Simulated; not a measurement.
# TiCuTeSe: the cost of one run

Computed with an electronic-structure code (DFT PBE+D3(BJ), scalar-relativistic, plane waves, PAW, unless a step's input says otherwise).

**1. The structure to begin with**

It takes space group P3m1 (No. 156, trigonal). The conventional cell has a = 3.579 Å, b = 3.579 Å, c = 6.227 Å, α = 90.00°, β = 90.00°, γ = 120.00°. Ti (site symmetry 3m) is surrounded by 3 Se at 2.52 Å and 3 Te at 2.77 Å. Around Te (site symmetry 3m) lie 3 Ti at 2.77 Å. Se (site symmetry 3m) is surrounded by 3 Ti at 2.52 Å.

Coordinates:

```
CELL_PARAMETERS angstrom
3.57887 0.00000 0.00000
-1.78944 3.09939 0.00000
0.00000 0.00000 6.22716
ATOMIC_POSITIONS crystal
Ti 0.00000 0.00000 0.97872
Te 0.66667 0.33333 0.27536
Se 0.33333 0.66667 0.74593
```

It goes back to an entry of the Materials Project, which need not be the stable form.

This cell was relaxed beforehand with the same method: volume 23.02 Å³/atom, gap on the mesh none (metal).

Its energy, with the smearing taken to zero, is -14952.8516 eV for the 3-atom cell on a 12×12×6 mesh; differences below count from it.

**2. Case: 1 Cu put on empty site 1 in one host cell**

The empty site lies 2.43 Å from the nearest host atom; the cell of 1 host cell is widened for the start only if the site is tight.

The cell holds 1 Ti, 1 Te, 1 Se, 1 Cu: a = 3.579 Å, b = 3.579 Å, c = 6.227 Å, α = 90.00°, β = 90.00°, γ = 120.00°.

**3. Probe: one point at the start**

File input.yaml:

```yaml
crystal:
  lattice:
    - [3.5788730579, 0.0, 0.0]
    - [-1.7894365289, 3.099394985, 0.0]
    - [0.0, 0.0, 6.2271606614]
  atoms:
    - { symbol: Ti, position: [0.0, 0.0, 0.9787173333], spin: 1.0 }
    - { symbol: Te, position: [0.6666666667, 0.3333333333, 0.275356744] }
    - { symbol: Se, position: [0.3333333333, 0.6666666667, 0.7459269327] }
    - { symbol: Cu, position: [0.0, 0.0, 0.5416666667], spin: 1.0 }
basis:
  ecutwfc: 420
kpoints:
  mp_grid: { grid: [6, 6, 4] }
hamiltonian:
  xc: pbe
  dispersion: d3bj
scf:
  occupations: { method: gaussian, width: 0.1 }
  lower_state_search: "off"
output:
  forces: true
  stress: true
  eigenvalues: true
  populations: true
magnetization:
  spin_polarized: true
```

The run is started by

```
$ dft run input.yaml --threads 2 --pin off --max-ram 5120MiB --backend cpu --events-out ev --progress --plain --runs-dir out
```

What time and memory should one allow on 2 threads of Arm Neoverse V1, shared host?

About 18 s, with a peak of 0.43 GiB.
